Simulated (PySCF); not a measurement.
**VS2: doublet, from a linear start**

Aim: relax VS2 as a doublet from a hand-made linear geometry, check by its vibrations whether the end is a minimum, and collect its spectrum and constants.

Computed with PySCF 2.14.0. Level: PBE0, basis V def2-SVP, S def2-SVP, no relativity, density fitting.

### 1 The starting structure

3 atoms, charge 0, spin multiplicity 2.

Bond lengths: V1–S2 2.060 Å, V1–S3 2.060 Å. Angles: S2–V1–S3 180.0°.

Coordinates in bohr (charge 0 multiplicity 2):
```
V     0.0000    0.0000    0.0000
S     0.0000    0.0000    3.8928
S     0.0000    0.0000   -3.8928
```

### 2 First SCF at the start

The steps below are one call of a driver around PySCF. For each, scf.py gives the equivalent set-up of the SCF; relaxations use the driver's own optimiser. After this first run the driver tries any further starts and a stability analysis.

Input file scf.py:

```python
from pyscf import gto, scf, dft
mol = gto.M(atom='''
V      0.000000     0.000000     0.000000
S      0.000000     0.000000     2.060000
S      0.000000     0.000000    -2.060000''',
    basis={'V': 'def2-SVP', 'S': 'def2-SVP'},
    charge=0, spin=1)
mf = dft.UKS(mol, xc='PBE0')
mf.grids.atom_grid = (50, 194)
aux = {'V': 'def2-universal-JKFIT', 'S': 'def2-universal-JKFIT'}
mf = mf.density_fit(auxbasis=aux)
mf.conv_tol = 1e-08
mf.diis_space = 10
mf.max_cycle = 60
mf.init_guess = 'minao'
mf.verbose = 4
mf.kernel()
```

Command:

```bash
$ OMP_NUM_THREADS=2 python axn.py task.json out
```

Output:

```text
init E= -1739.49282756342
[... the frontier-level lines of each cycle are left out ...]
cycle= 1 E= -1739.47291503445  delta_E= 0.0199  |g|= 0.232  |ddm|= 1.95
cycle= 2 E= -1739.43238401698  delta_E= 0.0405  |g|= 0.386  |ddm|= 0.576
cycle= 3 E= -1739.43724058613  delta_E= -0.00486  |g|= 0.344  |ddm|= 0.509
cycle= 4 E= -1739.50541119189  delta_E= -0.0682  |g|= 0.0543  |ddm|= 0.307
cycle= 5 E= -1739.50746735735  delta_E= -0.00206  |g|= 0.00755  |ddm|= 0.0539
cycle= 6 E= -1739.50786401306  delta_E= -0.000397  |g|= 0.00536  |ddm|= 0.0382
cycle= 7 E= -1739.50827597169  delta_E= -0.000412  |g|= 0.00345  |ddm|= 0.0613
cycle= 8 E= -1739.50840056766  delta_E= -0.000125  |g|= 0.00346  |ddm|= 0.0561
cycle= 9 E= -1739.50840427557  delta_E= -3.71e-06  |g|= 0.00204  |ddm|= 0.00914
cycle= 10 E= -1739.50840876618  delta_E= -4.49e-06  |g|= 0.000561  |ddm|= 0.00749
cycle= 11 E= -1739.50840895234  delta_E= -1.86e-07  |g|= 6.83e-05  |ddm|= 0.000616
cycle= 12 E= -1739.50840895803  delta_E= -5.69e-09  |g|= 5.66e-06  |ddm|= 0.000271
Extra cycle  E= -1739.50840895773  delta_E= 2.98e-10  |g|= 2.41e-05  |ddm|= 2.2e-05
converged SCF energy = -1739.50840895773  <S^2> = 0.88175461  2S+1 = 2.1276791
```

This step, with its further starts and checks, ran for 13 s (2 threads of Arm Neoverse V1, shared host).

The starts that the driver tried:

| start | energy (Eh) |
| --- | --- |
| the minimal-basis guess | -1739.508409 |
| a thermally smeared density | -1739.484098 |
| a smeared PBE density | -1739.508409 |


### 3 Relaxing the doublet from the linear start

The program finds D∞h symmetry in the start, which this walk keeps. Threshold on the gradient: 0.0003 Eh/bohr, with a further test on the energy change.

Edit scf.py of step 2 so:

```diff
@@ -15 +14,0 @@
-mf.init_guess = 'minao'
```

The optimiser's trace:

| step | energy (Eh) | change (kJ/mol) | largest symmetric gradient (Eh/bohr) |
| --- | --- | --- | --- |
| 0 | -1739.508417 | 0.00 | 0.00831 |
| 1 | -1739.508690 | -0.72 | 0.00151 |
| 2 | -1739.508699 | -0.74 | 0.00008 |
| 3 | -1739.508699 | -0.74 | 0.00000 |

The walk took 6.7 s.

After 3 steps and 0.7 kJ/mol it ends at D∞h: V–S 2.078 Å (×2); S–V–S 180.0°.

### 4 Vibrations and properties at this point

The point is checked on the finer grid, and tightened if its gradient asks for it. The Hessian and the dipole derivatives come from central differences of analytic gradients, with steps of 0.02 bohr.

Edit scf.py of step 3 so:

```diff
@@ -4,2 +4,2 @@
-S      0.000000     0.000000     2.060000
-S      0.000000     0.000000    -2.060000''',
+S      0.000000     0.000000     2.077522
+S     -0.000000     0.000000    -2.077522''',
@@ -9 +9 @@
-mf.grids.atom_grid = (50, 194)
+mf.grids.atom_grid = (75, 302)
@@ -12 +12 @@
-mf.conv_tol = 1e-08
+mf.conv_tol = 1e-10
```

The driver hands on the density of the step before, so the log starts near convergence.

Log of the central SCF (cycles and frontier levels):

```text
init E= -1739.50859413116
[... the frontier-level lines of each cycle are left out ...]
cycle= 1 E= -1739.50859412891  delta_E= 2.25e-09  |g|= 6.57e-05  |ddm|= 5.85e-05
cycle= 2 E= -1739.50859407737  delta_E= 5.15e-08  |g|= 0.000314  |ddm|= 0.000278
cycle= 3 E= -1739.50859413127  delta_E= -5.39e-08  |g|= 4.7e-06  |ddm|= 0.000229
cycle= 4 E= -1739.50859413129  delta_E= -2.11e-11  |g|= 1.28e-06  |ddm|= 5.78e-06
Extra cycle  E= -1739.5085941313  delta_E= -1.46e-11  |g|= 1.28e-06  |ddm|= 6.38e-06
converged SCF energy = -1739.5085941313  <S^2> = 0.90885628  2S+1 = 2.1530037
```

The whole step took 14 s.

Geometry: D∞h; V–S 2.078 Å (×2); S–V–S 180.0°.

Modes, for the most abundant isotopes:

```json
{"ω (cm⁻¹)": "154i", "IR (km/mol)": "71.8", "μ (u)": "40.33", "type": "bend"}
{"ω (cm⁻¹)": "154i", "IR (km/mol)": "71.8", "μ (u)": "40.33", "type": "bend"}
{"ω (cm⁻¹)": "442", "IR (km/mol)": "0.0", "μ (u)": "31.97", "type": "stretch"}
{"ω (cm⁻¹)": "622", "IR (km/mol)": "171", "μ (u)": "40.33", "type": "stretch"}
```

With 2 modes imaginary (up to 154i cm⁻¹) this point is a saddle.

Here the density breaks the symmetry of the frame, and no labels are given; pairs that should be degenerate can split.

Constants and moments:

| Property | Result |
| --- | --- |
| Dipole moment | 0.00 D |
| Highest occupied level | -7.08 eV |
| Lowest empty level | -4.43 eV |
| Rotational constants | 0.06108 cm⁻¹ |
| Zero-point energy (real modes) | 6.4 kJ/mol |
| Principal polarisabilities | 38.5, 38.5, 134.4 bohr³ |
| Atomisation energy without zero-point energy | 731 kJ/mol |
| Principal traceless quadrupole moments about the centre of mass | -16.75, 8.38, 8.38 D Å |
| Spin squared ⟨S²⟩ | 0.909 |

Populations by atom (charges in e):

```
atom  Mulliken  Löwdin  polar tensor  spin (Mulliken)  Mayer order to V1
  V1      0.67    0.21          1.71             1.70                  –
S2,3     -0.34   -0.11         -0.85            -0.35               2.04
```

Mulliken populations on V1: s 6.21, p 12.69, d 3.41, f 0.01.

### 5 Downhill along the imaginary mode

The start is the last point, displaced along its most imaginary mode.

The program finds C2v symmetry in the start, which this walk keeps. The walk stops when the largest gradient is under 0.0003 Eh/bohr and the energy has settled too.

Edit scf.py of step 4 so:

```diff
@@ -3,3 +3,3 @@
-V      0.000000     0.000000     0.000000
-S      0.000000     0.000000     2.077522
-S     -0.000000     0.000000    -2.077522''',
+V      0.003291    -0.119955    -0.000000
+S     -0.002622     0.095567     2.077522
+S     -0.002622     0.095567    -2.077522''',
@@ -9 +9 @@
-mf.grids.atom_grid = (75, 302)
+mf.grids.atom_grid = (50, 194)
@@ -12 +12 @@
-mf.conv_tol = 1e-10
+mf.conv_tol = 1e-08
```

Energy and gradient, step by step:

| step | energy (Eh) | change (kJ/mol) | largest symmetric gradient (Eh/bohr) |
| --- | --- | --- | --- |
| 0 | -1739.510589 | 0.00 | 0.00808 |
| 1 | -1739.512109 | -3.99 | 0.01114 |
| 2 | -1739.514293 | -9.73 | 0.01323 |
| 3 | -1739.517377 | -17.82 | 0.01387 |
| 4 | -1739.521103 | -27.60 | 0.01291 |
| 5 | -1739.524889 | -37.54 | 0.01582 |
| 6 | -1739.534108 | -61.75 | 0.02672 |
| 7 | -1739.538287 | -72.72 | 0.01324 |
| 8 | -1739.539835 | -76.78 | 0.00326 |
| 9 | -1739.539959 | -77.11 | 0.00066 |
| 10 | -1739.539961 | -77.12 | 0.00047 |
| 11 | -1739.539962 | -77.12 | 0.00004 |

The walk took 24 s.

It settles in C2v symmetry, 77.1 kJ/mol below the start, after 11 steps: V–S 2.019 Å (×2); S–V–S 112.6°.

### 6 Frequencies

As before: finer grid, then central differences.

Edit scf.py of step 5 so:

```diff
@@ -3,3 +3,3 @@
-V      0.003291    -0.119955    -0.000000
-S     -0.002622     0.095567     2.077522
-S     -0.002622     0.095567    -2.077522''',
+V      0.017096    -0.623228     0.000000
+S     -0.013618     0.496436     1.680089
+S     -0.013618     0.496436    -1.680089''',
@@ -9 +9 @@
-mf.grids.atom_grid = (50, 194)
+mf.grids.atom_grid = (75, 302)
@@ -12 +12 @@
-mf.conv_tol = 1e-08
+mf.conv_tol = 1e-10
```

Log of the central SCF (cycles and frontier levels):

```text
init E= -1739.53988372283
[... the frontier-level lines of each cycle are left out ...]
cycle= 1 E= -1739.53988372266  delta_E= 1.73e-10  |g|= 1.87e-05  |ddm|= 1.95e-05
cycle= 2 E= -1739.53988371785  delta_E= 4.81e-09  |g|= 0.0001  |ddm|= 8.29e-05
cycle= 3 E= -1739.53988372278  delta_E= -4.93e-09  |g|= 1.03e-05  |ddm|= 6.89e-05
cycle= 4 E= -1739.53988372286  delta_E= -8.09e-11  |g|= 6.38e-07  |ddm|= 1.17e-05
Extra cycle  E= -1739.53988372285  delta_E= 7.28e-12  |g|= 1.22e-06  |ddm|= 3.73e-06
converged SCF energy = -1739.53988372285  <S^2> = 0.92639243  2S+1 = 2.1692325
```

The whole step ran for 22 s (2 threads of Arm Neoverse V1, shared host).

Geometry: C2v; V–S 2.019 Å (×2); S–V–S 112.6°.

Modes, for the most abundant isotopes:

| symmetry | ω (cm⁻¹) | IR (km/mol) | μ (u) | type |
| --- | --- | --- | --- | --- |
| a1 | 175 | 0.6 | 34.99 | bend |
| a1 | 554 | 10.1 | 36.38 | stretch |
| b2 | 616 | 102 | 38.67 | stretch |

All wavenumbers are real: a minimum.

Properties at this point:

- Dipole moment: 5.13 D
- Highest occupied level: -6.60 eV
- Lowest empty level: -3.34 eV
- Rotational constants: 0.4739, 0.0934, 0.07802 cm⁻¹
- Zero-point energy: 8.0 kJ/mol
- Principal polarisabilities: 39.5, 40.9, 99.8 bohr³
- Atomisation energy without zero-point energy: 813 kJ/mol
- Principal traceless quadrupole moments about the centre of mass: -10.37, 2.09, 8.28 D Å
- Entropy at 298.15 K and 1 bar (electronic part: spin only): 289.3 J/(mol K)
- Heat capacity Cp at 298.15 K: 50.0 J/(mol K)
- Enthalpy at 298.15 K above 0 K: 12.38 kJ/mol
- Rotational symmetry number: 2
- Spin squared ⟨S²⟩: 0.926

Populations by atom (charges in e):

| atom | Mulliken | Löwdin | polar tensor | spin (Mulliken) | Mayer order to V1 |
| --- | --- | --- | --- | --- | --- |
| V1 | 0.51 | 0.03 | 1.07 | 1.80 | – |
| S2,3 | -0.25 | -0.02 | -0.54 | -0.40 | 2.26 |

Mulliken populations on V1: s 6.40, p 12.49, d 3.59, f 0.01.

### 7 All stationary points

| spin | group | bonds | imaginary modes (cm⁻¹) | ΔE (kJ/mol) | with zero-point energy |
| --- | --- | --- | --- | --- | --- |
| doublet | C2v | V–S 2.019 Å (×2) | none | 0.0 | 0.0 |
| doublet | D∞h (density of lower symmetry) | V–S 2.078 Å (×2) | 154i, 154i | 82.2 | – |

### 8 Real-space pictures of the lowest minimum

The plane holds V1 at (0.00, 0.00), S2 at (2.02, 0.00), S3 at (-0.78, 1.86) Å. Columns run from x = -2.85 to 4.35 Å, rows from y = 4.05 (top) to -1.95 Å, in steps of 0.3 Å.

Density (cut at 5 e/Å³):

Ten steps from '0' (0.000 e/Å³) to '9' (5.000 e/Å³), finer at the low end (step k begins (100^(k/10) - 1)/99 of the way up):
```
0000000000000000000000000
0000000000000000000000000
0000011111000000000000000
0001123332110000000000000
0011345544210000000000000
0012456665421000000000000
0013568976531000000000000
0123579996532100000000000
0123579996532111111000000
0013567776532222222110000
0012456666543334443211000
0012345567754456665421000
0001234689986567876532100
0001124799997679997642100
0000123799997679997642100
0000012589986567876532000
0000001357754456665421000
0000000123333344443211000
0000000001112222322110000
0000000000001111111000000
0000000000000000000000000
```

ELF (0 where the density is under 0.005 e/Å³):

Ten even steps from '0' (0.00) to '9' (0.94):
```
0000001220000000000000000
0001244554300000000000000
0013566776531000000000000
0135688988753000000000000
0256899999864100000000000
1357998799874100000000000
2468970217974100000000000
2468928263874100122200000
2468935925873112455542000
1468982138752246777764200
1368999875311478899876400
0367887334521588789987520
0257752269983582017997530
0034421583394562881998530
0011112793384562881997530
0000001589972582007997520
0000000257731699889976410
0000000012212689998764300
0000000000013788877653100
0000000000013676655431000
0000000000012444332200000
```

Highest occupied orbital at -6.60 eV (sign arbitrary; one member if degenerate):

Ten even steps from '0' (-0.57 Å^-3/2) to '9' (1.18 Å^-3/2):
```
3333333333333333333333333
3333333222233333333333333
3333322222223333333333333
3333322222222333333333333
3333322111222233333333333
3333322101122233333333333
3333332200122233333333333
3334443921122333333333333
3334453121222333333333333
3334555432223333444333333
3334455433233334444433333
3334444432233344555443333
3333444321233334455443333
3333344322343333024443333
3333333333343212733333333
3333333333332110112333333
3333333332222110012233333
3333333332222211112233333
3333333332222222222233333
3333333332222222222233333
3333333333222222223333333
```

Along V1–S2 (2.019 Å) the density is least, 0.98 e/Å³, about 1.01 Å from V1; ELF there is 0.45.

Making the fields took 1.1 s.

### 9 What came out

```
                                          quantity                           value
                                           minimum                    doublet, C2v
                                          geometry  V–S 2.019 Å (×2); S–V–S 112.6°
                                wavenumbers (cm⁻¹)    175 (a1), 554 (a1), 616 (b2)
                                     dipole moment                          5.13 D
highest occupied, lowest empty level (either spin)                 -6.60, -3.34 eV
                         polar-tensor charge of V1                         +1.07 e
                                 zero-point energy                      8.0 kJ/mol
                               entropy at 298.15 K                 289.3 J/(mol K)
         atomisation energy (no zero-point energy)                      813 kJ/mol
                                              ⟨S²⟩                           0.926
```

In words: The linear start (D∞h) ends in a minimum of C2v symmetry, after a stop at a second-order saddle point 82.2 kJ/mol higher, from which it was pushed off along an imaginary mode. The strongest infrared band lies at 616 cm⁻¹ (b2, stretch). With 5.1 D the molecule is strongly polar. Most of the spin sits on V1 (Mulliken spin 1.80, against 1 for the whole molecule). Other starts or spin states, not run here, may lie lower. Open d and f shells are described by one determinant, and the ground state may have another occupation or spin.

The search up to here took 80 s.
